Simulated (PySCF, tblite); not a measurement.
# C₂H₄O₂Se: tautomers, NMR shifts, electronic excitations

Wanted: tautomers, NMR shifts, electronic excitations for C₂H₄O₂Se (`O=C(O)C[SeH]`).

Programs: tblite 0.8.0 and PySCF 2.14.0, with routines of our own; each step states its level. All values are computed. Atoms count from 0.

## (1) The starting structure

9 atoms, charge 0, multiplicity 1; geometry from: start built from the parent or by distance geometry.

## (2) Geometry optimisation with GFN2-xTB

The job: settings as JSON, then the geometry in Å.

```
{"job": {"kind": "relax", "xc": "GFN2-xTB", "basis": "xTB"}, "charge": 0, "multiplicity": 1}
O      1.705500    -0.886100    -0.227600
C      0.666300    -0.138800    -0.407700
O      0.844900     1.146800    -0.848300
C     -0.682200    -0.643600    -0.051900
Se    -1.055000    -0.301400     1.855800
H      1.732500     1.519900    -1.088800
H     -1.446200    -0.152800    -0.670600
H     -0.721000    -1.744000    -0.204400
H     -1.017700     1.211900     1.593000
```

The run is started by

```sh
OMP_NUM_THREADS=1 python redox_run.py task.json out
```

This one command runs all jobs of the session in turn.

The program printed:

```text
step      E/eV     max force
  0    -478.94265    6.139
  1    -479.16973    6.128
  2    -479.37677    1.255
  3    -479.42862    0.827
  4    -479.49035    0.593
  5    -479.50389    0.436
  6    -479.52407    0.227
  7    -479.52675    0.204
  8    -479.53267    0.168
  9    -479.53445    0.101
 10    -479.53560    0.079
 11    -479.53607    0.067
 12    -479.53667    0.072
 13    -479.53722    0.081
 14    -479.53778    0.066
 15    -479.53826    0.054
 16    -479.53866    0.050
 17    -479.53894    0.045
 18    -479.53913    0.040
 19    -479.53932    0.045
 20    -479.53957    0.053
 21    -479.53992    0.075
 22    -479.54041    0.098
 23    -479.54105    0.094
 24    -479.54186    0.090
 25    -479.54285    0.109
 26    -479.54416    0.133
 27    -479.54584    0.136
 28    -479.54743    0.133
 29    -479.54846    0.082
 30    -479.54909    0.078
 31    -479.54961    0.100
 32    -479.55018    0.114
 33    -479.55086    0.087
 34    -479.55150    0.072
 35    -479.55185    0.066
 36    -479.55223    0.075
 37    -479.55284    0.102
 38    -479.55371    0.106
 39    -479.55457    0.129
 40    -479.55480    0.098
 41    -479.55530    0.095
 42    -479.55553    0.084
 43    -479.55595    0.048
 44    -479.55611    0.060
 45    -479.55637    0.091
 46    -479.55657    0.104
 47    -479.55687    0.094
 48    -479.55712    0.054
 49    -479.55730    0.035
 50    -479.55744    0.034
 51    -479.55757    0.034
 52    -479.55766    0.023
 53    -479.55772    0.022
 54    -479.55774    0.054
 55    -479.55779    0.022
 56    -479.55782    0.018
 57    -479.55787    0.019
 58    -479.55789    0.019
 59    -479.55793    0.014
 60    -479.55796    0.015
 61    -479.55799    0.026
 62    -479.55805    0.043
 63    -479.55815    0.061
 64    -479.55828    0.067
 65    -479.55840    0.052
 66    -479.55847    0.026
 67    -479.55853    0.017
 68    -479.55858    0.015
 69    -479.55862    0.014
 70    -479.55866    0.058
 71    -479.55867    0.036
 72    -479.55870    0.017
 73    -479.55871    0.016
 74    -479.55872    0.009
```

The steps of the relaxation: (not every step is listed)

```tsv
step	energy from step 0 (eV)	largest force (eV/Å)
0	0.0000	6.1391
1	-0.2271	6.1277
2	-0.4341	1.2554
3	-0.4860	0.8270
4	-0.5477	0.5926
5	-0.5612	0.4356
6	-0.5814	0.2274
7	-0.5841	0.2040
8	-0.5900	0.1677
14	-0.5951	0.0656
20	-0.5969	0.0530
26	-0.6015	0.1330
32	-0.6075	0.1142
38	-0.6111	0.1056
44	-0.6135	0.0600
50	-0.6148	0.0341
56	-0.6152	0.0177
62	-0.6154	0.0433
68	-0.6159	0.0154
69	-0.6160	0.0143
70	-0.6160	0.0585
71	-0.6160	0.0364
72	-0.6160	0.0171
73	-0.6161	0.0163
74	-0.6161	0.0088
```

Distances of close pairs at the start and the end, largest changes first:

```tsv
bond	before (Å)	after (Å)	change (Å)
O0–C1	1.293	1.198	-0.095
Se4–H8	1.536	1.445	-0.092
C1–O2	1.371	1.340	-0.031
O2–H5	0.992	0.970	-0.023
C3–H7	1.112	1.089	-0.022
C1–C3	1.483	1.501	+0.017
C3–H6	1.099	1.090	-0.008
C3–Se4	1.974	1.974	-0.000
```

The final coordinates are the input of the step that follows.

## (3) Harmonic vibrations with GFN2-xTB

The job: settings as JSON, then the geometry in Å.

```
{"job": {"kind": "ir", "xc": "GFN2-xTB", "basis": "xTB"}, "charge": 0, "multiplicity": 1}
O      1.634591    -0.893343    -0.817662
C      0.716985    -0.202095    -0.477858
O      0.785048     1.135255    -0.430016
C     -0.634338    -0.695219    -0.050464
Se    -1.045169    -0.030084     1.761739
H      1.667243     1.442847    -0.689945
H     -1.410586    -0.326717    -0.721814
H     -0.649177    -1.783762    -0.010945
H     -1.037474     1.365105     1.386605
```

The program printed:

```text
mode    cm-1     km/mol
  1      22.8      0.99
  2     141.1      2.18
  3     206.4     17.04
  4     368.8     12.03
  5     484.4     36.08
  6     573.7     58.90
  7     620.9     39.58
  8     652.5     95.12
  9     735.6     44.76
 10     856.3     15.27
 11     896.1     12.50
 12    1053.2     54.76
 13    1133.1    167.57
 14    1173.3     26.45
 15    1229.8    126.29
 16    1385.2     10.03
 17    1801.0    499.92
 18    2072.5    362.34
 19    2969.6      1.27
 20    3006.9      2.87
 21    3453.7     40.80
ZPE 148.558  H(298)-E 167.531  G(298)-E 66.503 kJ/mol  S 338.85 J/(mol K)
```

Which atoms move in the most intense modes:

```tsv
cm⁻¹	km/mol	atoms
574	58.9	O0 27 %, H5 24 %, C1 14 %, C3 14 %
652	95.1	H8 34 %, H5 27 %, C1 11 %
736	44.8	C1 35 %, H8 25 %, C3 19 %
1053	54.8	H6 52 %, H7 24 %
1133	167.6	H5 30 %, H6 22 %, O2 19 %
1230	126.3	C1 55 %, H5 28 %
1801	499.9	C1 62 %, O0 35 %
2072	362.3	H8 99 %
```

## (4) Optimising the geometry at PBE0-D3(BJ)/def2-SVP

The job, as its differences from that of step 3:

```diff
@@ -1,2 +1,2 @@
-{"job": {"kind": "ir", "xc": "GFN2-xTB", "basis": "xTB"}, "charge": 0, "multiplicity": 1}
+{"job": {"xc": "PBE0", "basis": "def2-SVP", "d3": "d3bj", "grid": 1, "kind": "geom"}, "charge": 0, "multiplicity": 1}
 O      1.634591    -0.893343    -0.817662
```

The program printed:

```text
step   0  E = -2629.64029326  max force = 0.016219
step   1  E = -2629.64193801  max force = 0.006345
step   2  E = -2629.64218297  max force = 0.002606
step   3  E = -2629.64227438  max force = 0.001667
step   4  E = -2629.64229119  max force = 0.000337
step   5  E = -2629.64228899  max force = 0.000431
step   6  E = -2629.64228583  max force = 0.000643
step   7  E = -2629.64229002  max force = 0.000438
optimisation converged
```

It took 36 s on 1 thread of Arm Neoverse V1, shared host.

The steps of the relaxation:

```tsv
step	energy from step 0 (eV)	largest force component (eV/Å)
0	0.0000	0.8340
1	-0.0448	0.3263
2	-0.0514	0.1340
3	-0.0539	0.0857
4	-0.0544	0.0173
5	-0.0543	0.0222
6	-0.0542	0.0331
7	-0.0543	0.0225
```

Close pairs (by a distance rule), those that changed most:

```tsv
bond	before (Å)	after (Å)	change (Å)
Se4–H8	1.445	1.471	+0.026
C3–Se4	1.974	1.959	-0.015
C3–H6	1.090	1.098	+0.008
C3–H7	1.089	1.096	+0.007
O0–C1	1.198	1.201	+0.003
C1–O2	1.340	1.341	+0.001
C1–C3	1.501	1.502	+0.001
O2–H5	0.970	0.970	-0.000
```

The next job starts from the end point, and lists it.

```tsv
at the end point	value
point group (found at 0.08 Å tolerance)	C1
rotational constants (GHz, main isotopes)	7.933, 1.553, 1.433
dipole moment (D)	1.97
```

## (5) Harmonic vibrations (C₂H₄O₂Se): PBE0-D3(BJ)/def2-SVP

The job: settings as JSON, then the geometry in Å.

```
{"job": {"xc": "PBE0", "basis": "def2-SVP", "d3": "d3bj", "grid": 2, "kind": "hessian"}, "charge": 0, "multiplicity": 1}
O      1.698638    -0.818067    -0.653103
C      0.718152    -0.147854    -0.476473
O      0.698171     1.179930    -0.665277
C     -0.618089    -0.662567    -0.023873
Se    -0.986464    -0.191507     1.841158
H      1.597243     1.433078    -0.925814
H     -1.425933    -0.276804    -0.659605
H     -0.602353    -1.758168    -0.059910
H     -1.051411     1.252860     1.571920
```

The program printed:

```text
coarse grid: 37944 points
cycle   1  E = -2629.4858865214  dE = -1.407e-01  |g| = 8.983e-01  |ddm| = 3.225e+00
cycle   2  E = -2629.1443260738  dE =  3.416e-01  |g| = 1.607e+00  |ddm| = 2.272e+00
cycle   3  E = -2629.6273678102  dE = -4.830e-01  |g| = 2.755e-01  |ddm| = 1.653e+00
cycle   4  E = -2629.6412495217  dE = -1.388e-02  |g| = 7.448e-02  |ddm| = 2.563e-01
cycle   5  E = -2629.6422275343  dE = -9.780e-04  |g| = 1.562e-02  |ddm| = 6.281e-02
cycle   6  E = -2629.6422820484  dE = -5.451e-05  |g| = 5.508e-03  |ddm| = 1.985e-02
cycle   7  E = -2629.6422895444  dE = -7.496e-06  |g| = 1.383e-03  |ddm| = 6.659e-03
final grid: 79400 points
cycle   8  E = -2629.6422842682  dE =  6.175e-07  |g| = 2.230e-03  |ddm| = 3.972e-03
cycle   9  E = -2629.6422818051  dE =  2.463e-06  |g| = 4.134e-03  |ddm| = 5.476e-03
cycle  10  E = -2629.6422853297  dE = -3.525e-06  |g| = 4.538e-04  |ddm| = 3.513e-03
cycle  11  E = -2629.6422853725  dE = -4.282e-08  |g| = 4.524e-05  |ddm| = 4.204e-04
cycle  12  E = -2629.6422853730  dE = -4.752e-10  |g| = 9.749e-06  |ddm| = 5.153e-05
cycle  13  E = -2629.6422853730  dE = -2.137e-11  |g| = 3.716e-06  |ddm| = 1.065e-05
converged SCF energy = -2629.6422853730

mode    cm-1
  1      59.6
  2     157.6
  3     204.5
  4     411.6
  5     513.4
  6     616.3
  7     658.5
  8     706.4
  9     808.9
 10     913.9
 11     935.1
 12    1122.8
 13    1220.0
 14    1237.1
 15    1393.4
 16    1436.7
 17    1906.3
 18    2460.6
 19    3123.1
 20    3211.0
 21    3809.9
ZPE 160.939  H(298)-E 179.112  G(298)-E 80.016 kJ/mol  S 332.37 J/(mol K)
```

Run time: 2.2 min. Hardware: 1 thread of Arm Neoverse V1, shared host; peak memory 1.6 GiB.

Zero-point energy 160.94 kJ/mol (xTB gave 148.56).

## (6) Single point (C2H4O2Se): M06-2X/def2-TZVP

Geometry: PBE0-D3(BJ)/def2-SVP.

The job, as its differences from that of step 5:

```diff
@@ -1,2 +1,2 @@
-{"job": {"xc": "PBE0", "basis": "def2-SVP", "d3": "d3bj", "grid": 2, "kind": "hessian"}, "charge": 0, "multiplicity": 1}
+{"job": {"kind": "sp", "xc": "M06-2X", "basis": "def2-TZVP", "grid": 3}, "charge": 0, "multiplicity": 1}
 O      1.698638    -0.818067    -0.653103
```

The program printed:

```text
coarse grid: 37944 points
cycle   1  E = -2630.5079072725  dE = -1.480e-02  |g| = 8.842e-01  |ddm| = 2.468e+00
cycle   2  E = -2630.3726540017  dE =  1.353e-01  |g| = 1.291e+00  |ddm| = 1.314e+00
cycle   3  E = -2630.6548313909  dE = -2.822e-01  |g| = 1.573e-01  |ddm| = 8.430e-01
cycle   4  E = -2630.6584600283  dE = -3.629e-03  |g| = 6.860e-02  |ddm| = 1.147e-01
cycle   5  E = -2630.6592528935  dE = -7.929e-04  |g| = 1.225e-02  |ddm| = 4.609e-02
cycle   6  E = -2630.6592850596  dE = -3.217e-05  |g| = 4.405e-03  |ddm| = 1.189e-02
cycle   7  E = -2630.6592895844  dE = -4.525e-06  |g| = 1.868e-03  |ddm| = 6.282e-03
final grid: 116056 points
cycle   8  E = -2630.6591240762  dE = -4.714e-06  |g| = 2.203e-03  |ddm| = 9.752e-03
cycle   9  E = -2630.6591232062  dE =  8.700e-07  |g| = 3.229e-03  |ddm| = 3.282e-03
cycle  10  E = -2630.6591251010  dE = -1.895e-06  |g| = 2.734e-04  |ddm| = 1.797e-03
cycle  11  E = -2630.6591251122  dE = -1.119e-08  |g| = 1.723e-04  |ddm| = 2.795e-04
cycle  12  E = -2630.6591251178  dE = -5.609e-09  |g| = 3.957e-05  |ddm| = 1.512e-04
converged SCF energy = -2630.6591251178
```

Wall time 17 s (1 thread of Arm Neoverse V1, shared host); peak memory 0.67 GiB.

## (7) Single point (C2H4O2Se): M06-2X/def2-TZVP in cyclohexane

Geometry: PBE0-D3(BJ)/def2-SVP.

The job, as its differences from that of step 6:

```diff
@@ -1,2 +1,2 @@
-{"job": {"kind": "sp", "xc": "M06-2X", "basis": "def2-TZVP", "grid": 3}, "charge": 0, "multiplicity": 1}
+{"job": {"kind": "sp", "xc": "M06-2X", "basis": "def2-TZVP", "grid": 3, "solvent": "cyclohexane"}, "charge": 0, "multiplicity": 1}
 O      1.698638    -0.818067    -0.653103
```

The program printed:

```text
final grid: 116056 points
cycle   1  E = -2630.6641984881  dE = -1.855e-04  |g| = 1.618e-02  |ddm| = 7.733e-02
cycle   2  E = -2630.6641557816  dE =  4.271e-05  |g| = 2.352e-02  |ddm| = 2.555e-02
cycle   3  E = -2630.6642496869  dE = -9.391e-05  |g| = 1.611e-03  |ddm| = 1.358e-02
cycle   4  E = -2630.6642502735  dE = -5.866e-07  |g| = 6.146e-04  |ddm| = 1.933e-03
cycle   5  E = -2630.6642503634  dE = -8.986e-08  |g| = 2.765e-04  |ddm| = 9.025e-04
cycle   6  E = -2630.6642503784  dE = -1.503e-08  |g| = 7.950e-05  |ddm| = 2.928e-04
cycle   7  E = -2630.6642503798  dE = -1.411e-09  |g| = 2.393e-05  |ddm| = 7.181e-05
converged SCF energy = -2630.6642503798
```

Run time: 15 s. Hardware: 1 thread of Arm Neoverse V1, shared host; peak memory 0.69 GiB.

## (8) Geometry optimisation with GFN2-xTB

This step treats C2H4O2Se, `OC(O)=C[SeH]`.

The job: settings as JSON, then the geometry in Å.

```
{"job": {"kind": "relax", "xc": "GFN2-xTB", "basis": "xTB"}, "charge": 0, "multiplicity": 1}
O     -0.259900     1.339900     0.696300
C     -0.552500     0.276000    -0.169800
O     -1.761000     0.247700    -0.783600
C      0.354100    -0.680400    -0.344100
Se     2.005900    -0.554800     0.627600
H     -0.471100     1.152200     1.671700
H     -2.391600    -0.509400    -0.496500
H      0.121900    -1.497400    -0.980300
H      2.981500     0.238100    -0.271700
```

The program printed:

```text
step      E/eV     max force
  0    -477.88947    2.193
  1    -478.06387    0.959
  2    -478.13010    1.033
  3    -478.18468    0.607
  4    -478.20913    0.566
  5    -478.22805    0.525
  6    -478.24602    0.547
  7    -478.26397    0.446
  8    -478.27920    0.415
  9    -478.29592    0.446
 10    -478.31576    0.540
 11    -478.33467    0.570
 12    -478.35537    0.549
 13    -478.38955    0.715
 14    -478.42756    0.869
 15    -478.42273    1.909
 16    -478.48443    0.588
 17    -478.50880    0.453
 18    -478.55230    0.750
 19    -478.57535    0.401
 20    -478.59851    0.427
 21    -478.61811    0.470
 22    -478.63293    0.887
 23    -478.67028    0.421
 24    -478.70436    0.602
 25    -478.72315    0.584
 26    -478.73649    0.336
 27    -478.75308    0.496
 28    -478.76272    0.284
 29    -478.76705    0.268
 30    -478.77169    0.157
 31    -478.77531    0.185
 32    -478.78044    0.205
 33    -478.78426    0.147
 34    -478.78671    0.124
 35    -478.78858    0.118
 36    -478.79004    0.140
 37    -478.79146    0.137
 38    -478.79270    0.105
 39    -478.79356    0.094
 40    -478.79404    0.057
 41    -478.79439    0.058
 42    -478.79482    0.073
 43    -478.79543    0.083
 44    -478.79624    0.091
 45    -478.79714    0.083
 46    -478.79800    0.050
 47    -478.79861    0.069
 48    -478.79915    0.108
 49    -478.79976    0.114
 50    -478.80057    0.159
 51    -478.80173    0.208
 52    -478.80351    0.282
 53    -478.80640    0.306
 54    -478.81157    0.348
 55    -478.80928    0.469
 56    -478.81888    0.326
 57    -478.82222    0.174
 58    -478.82491    0.127
 59    -478.82801    0.207
 60    -478.83050    0.168
 61    -478.83347    0.135
 62    -478.83619    0.310
 63    -478.83874    0.217
 64    -478.84088    0.090
 65    -478.84169    0.146
 66    -478.84259    0.061
 67    -478.84314    0.084
 68    -478.84429    0.101
 69    -478.84574    0.115
 70    -478.84759    0.105
 71    -478.84856    0.056
 72    -478.84866    0.064
 73    -478.84883    0.035
 74    -478.84891    0.034
 75    -478.84922    0.033
 76    -478.84982    0.041
 77    -478.85076    0.056
 78    -478.85169    0.064
 79    -478.85224    0.055
 80    -478.85261    0.043
 81    -478.85285    0.040
 82    -478.85315    0.034
 83    -478.85339    0.029
 84    -478.85358    0.027
 85    -478.85367    0.021
 86    -478.85378    0.022
 87    -478.85382    0.026
 88    -478.85384    0.025
 89    -478.85387    0.022
 90    -478.85391    0.022
 91    -478.85398    0.022
 92    -478.85406    0.019
 93    -478.85412    0.012
 94    -478.85415    0.007
```

Relaxation path: (not every step is listed)

```tsv
step	energy from step 0 (eV)	largest force (eV/Å)
0	0.0000	2.1927
1	-0.1744	0.9590
2	-0.2406	1.0329
3	-0.2952	0.6072
4	-0.3197	0.5664
5	-0.3386	0.5253
6	-0.3565	0.5474
7	-0.3745	0.4462
8	-0.3897	0.4145
16	-0.5950	0.5878
24	-0.8149	0.6018
32	-0.8910	0.2054
40	-0.9046	0.0566
48	-0.9097	0.1080
56	-0.9294	0.3255
64	-0.9514	0.0904
72	-0.9592	0.0641
80	-0.9631	0.0432
88	-0.9644	0.0248
89	-0.9644	0.0221
90	-0.9644	0.0222
91	-0.9645	0.0218
92	-0.9646	0.0194
93	-0.9647	0.0117
94	-0.9647	0.0071
```

Distances of close pairs at the start and the end, largest changes first:

```tsv
bond	before (Å)	after (Å)	change (Å)
Se4–H8	1.546	1.436	-0.110
O2–H6	1.026	0.962	-0.064
O0–C1	1.403	1.349	-0.053
O0–H5	1.016	0.966	-0.050
C3–Se4	1.921	1.902	-0.018
C3–H7	1.061	1.076	+0.015
C1–O2	1.356	1.364	+0.008
C1–C3	1.329	1.331	+0.001
```

The final coordinates are the input of the step that follows.

## (9) Infrared spectrum with GFN2-xTB

The job: settings as JSON, then the geometry in Å.

```
{"job": {"kind": "ir", "xc": "GFN2-xTB", "basis": "xTB"}, "charge": 0, "multiplicity": 1}
O      0.051597     1.202798     0.753720
C     -0.412120     0.162323     0.030453
O     -1.763313     0.214600    -0.148444
C      0.382596    -0.794181    -0.443218
Se     2.262468    -0.797879    -0.153636
H     -0.698808     1.764208     0.986287
H     -2.072062    -0.535370    -0.666317
H      0.007391    -1.622060    -1.019855
H      2.269373     0.417548     0.610651
```

The program printed:

```text
mode    cm-1     km/mol
  1     107.5     19.44
  2     162.7      6.82
  3     188.5      5.27
  4     345.8      0.16
  5     347.0     26.13
  6     404.2    217.05
  7     488.1     31.88
  8     536.7    113.66
  9     642.3      2.58
 10     688.6     32.76
 11     787.1     20.13
 12     940.8    100.08
 13    1110.9      4.36
 14    1119.1    151.95
 15    1198.1    270.41
 16    1304.7    171.01
 17    1715.0    328.76
 18    2131.4    297.12
 19    3105.1     16.68
 20    3517.0     66.84
 21    3565.6     30.38
ZPE 145.980  H(298)-E 166.003  G(298)-E 64.201 kJ/mol  S 341.44 J/(mol K)
```

Which atoms move in the most intense modes:

```tsv
cm⁻¹	km/mol	atoms
404	217.1	H6 73 %, H5 14 %
537	113.7	C1 71 %
941	100.1	O0 38 %, O2 22 %, C3 21 %
1119	151.9	H6 40 %, H5 34 %, O2 13 %
1198	270.4	H5 25 %, H7 22 %, H6 18 %, C3 17 %
1305	171.0	C1 57 %, O0 15 %
1715	328.8	C1 61 %, C3 33 %
2131	297.1	H8 99 %
```

## (10) Relaxing the molecule at PBE0-D3(BJ)/def2-SVP

This step treats C₂H₄O₂Se, `OC(O)=C[SeH]`.

The job, as its differences from that of step 9:

```diff
@@ -1,2 +1,2 @@
-{"job": {"kind": "ir", "xc": "GFN2-xTB", "basis": "xTB"}, "charge": 0, "multiplicity": 1}
+{"job": {"xc": "PBE0", "basis": "def2-SVP", "d3": "d3bj", "grid": 1, "kind": "geom"}, "charge": 0, "multiplicity": 1}
 O      0.051597     1.202798     0.753720
```

The program printed:

```text
step   0  E = -2629.59734230  max force = 0.015975
step   1  E = -2629.59844413  max force = 0.005665
step   2  E = -2629.59834533  max force = 0.007822
step   3  E = -2629.59897084  max force = 0.001879
step   4  E = -2629.59898686  max force = 0.001581
step   5  E = -2629.59904694  max force = 0.001000
step   6  E = -2629.59911630  max force = 0.000916
step   7  E = -2629.59921600  max force = 0.001228
step   8  E = -2629.59927281  max force = 0.001124
step   9  E = -2629.59950385  max force = 0.002449
step  10  E = -2629.59986001  max force = 0.003958
step  11  E = -2629.60032176  max force = 0.004758
step  12  E = -2629.60087441  max force = 0.007529
step  13  E = -2629.60100620  max force = 0.010168
step  14  E = -2629.60143263  max force = 0.004397
step  15  E = -2629.60196892  max force = 0.002063
step  16  E = -2629.60202786  max force = 0.001241
step  17  E = -2629.60203760  max force = 0.000443
optimisation converged
```

Run time: 76 s. Hardware: 1 thread of Arm Neoverse V1, shared host.

The steps of the relaxation: (the energy doesn't fall at every step)

```tsv
step	energy from step 0 (eV)	largest force component (eV/Å)
0	0.0000	0.8215
1	-0.0300	0.2913
2	-0.0273	0.4022
3	-0.0443	0.0966
4	-0.0448	0.0813
5	-0.0464	0.0514
6	-0.0483	0.0471
7	-0.0510	0.0631
8	-0.0525	0.0578
9	-0.0588	0.1259
10	-0.0685	0.2035
11	-0.0811	0.2447
12	-0.0961	0.3872
13	-0.0997	0.5229
14	-0.1113	0.2261
15	-0.1259	0.1061
16	-0.1275	0.0638
17	-0.1278	0.0228
```

Distances of close pairs at the start and the end, largest changes first:

```tsv
bond	before (Å)	after (Å)	change (Å)
Se4–H8	1.436	1.478	+0.042
O0–C1	1.349	1.327	-0.022
C1–O2	1.364	1.346	-0.018
C1–C3	1.331	1.349	+0.018
C3–H7	1.076	1.093	+0.016
C3–Se4	1.902	1.888	-0.014
O2–H6	0.962	0.964	+0.002
O0–H5	0.966	0.966	+0.000
```

The next job starts from the end point, and lists it.

```tsv
at the end point	value
point group (found at 0.08 Å tolerance)	C1
rotational constants (GHz, main isotopes)	10.270, 1.442, 1.279
dipole moment (D)	3.22
```

## (11) Harmonic vibrations (C2H4O2Se, OC(O)=C[SeH]): PBE0-D3(BJ)/def2-SVP

The job: settings as JSON, then the geometry in Å.

```
{"job": {"xc": "PBE0", "basis": "def2-SVP", "d3": "d3bj", "grid": 2, "kind": "hessian"}, "charge": 0, "multiplicity": 1}
O     -0.457507     1.135281     1.031535
C     -0.513610     0.230042     0.062480
O     -1.658240     0.333230    -0.637712
C      0.453127    -0.674612    -0.195511
Se     1.990331    -0.873402     0.882206
H     -1.299883     1.607044     1.047163
H     -1.693155    -0.368085    -1.298738
H      0.311790    -1.361940    -1.033293
H      2.896000    -0.015524     0.089704
```

The program printed:

```text
coarse grid: 37944 points
cycle   1  E = -2629.4966157401  dE = -6.834e-02  |g| = 7.448e-01  |ddm| = 3.338e+00
cycle   2  E = -2629.4378833866  dE =  5.873e-02  |g| = 9.453e-01  |ddm| = 1.457e+00
cycle   3  E = -2629.6008487512  dE = -1.630e-01  |g| = 7.386e-02  |ddm| = 8.296e-01
cycle   4  E = -2629.6017634771  dE = -9.147e-04  |g| = 3.250e-02  |ddm| = 8.789e-02
cycle   5  E = -2629.6020088386  dE = -2.454e-04  |g| = 1.045e-02  |ddm| = 4.428e-02
cycle   6  E = -2629.6020348014  dE = -2.596e-05  |g| = 3.393e-03  |ddm| = 1.443e-02
cycle   7  E = -2629.6020375175  dE = -2.716e-06  |g| = 5.798e-04  |ddm| = 3.987e-03
final grid: 79400 points
cycle   8  E = -2629.6020328605  dE =  3.120e-08  |g| = 7.663e-04  |ddm| = 1.849e-03
cycle   9  E = -2629.6020327120  dE =  1.485e-07  |g| = 1.162e-03  |ddm| = 1.866e-03
cycle  10  E = -2629.6020329881  dE = -2.761e-07  |g| = 8.374e-05  |ddm| = 1.033e-03
cycle  11  E = -2629.6020329900  dE = -1.919e-09  |g| = 1.785e-05  |ddm| = 1.250e-04
cycle  12  E = -2629.6020329901  dE = -6.457e-11  |g| = 5.386e-06  |ddm| = 2.090e-05
converged SCF energy = -2629.6020329901

mode    cm-1
  1     150.7
  2     163.4
  3     178.7
  4     331.1
  5     378.8
  6     436.5
  7     570.6
  8     678.2
  9     726.3
 10     788.0
 11     848.5
 12    1019.2
 13    1176.3
 14    1207.8
 15    1270.8
 16    1481.7
 17    1772.3
 18    2390.7
 19    3206.7
 20    3865.6
 21    3880.2
ZPE 158.638  H(298)-E 177.699  G(298)-E 77.528 kJ/mol  S 335.97 J/(mol K)
```

It took 2.1 min on 1 thread of Arm Neoverse V1, shared host; peak memory 1.6 GiB.

Zero-point energy 158.64 kJ/mol (xTB gave 145.98).

[end of part 1 of 4]
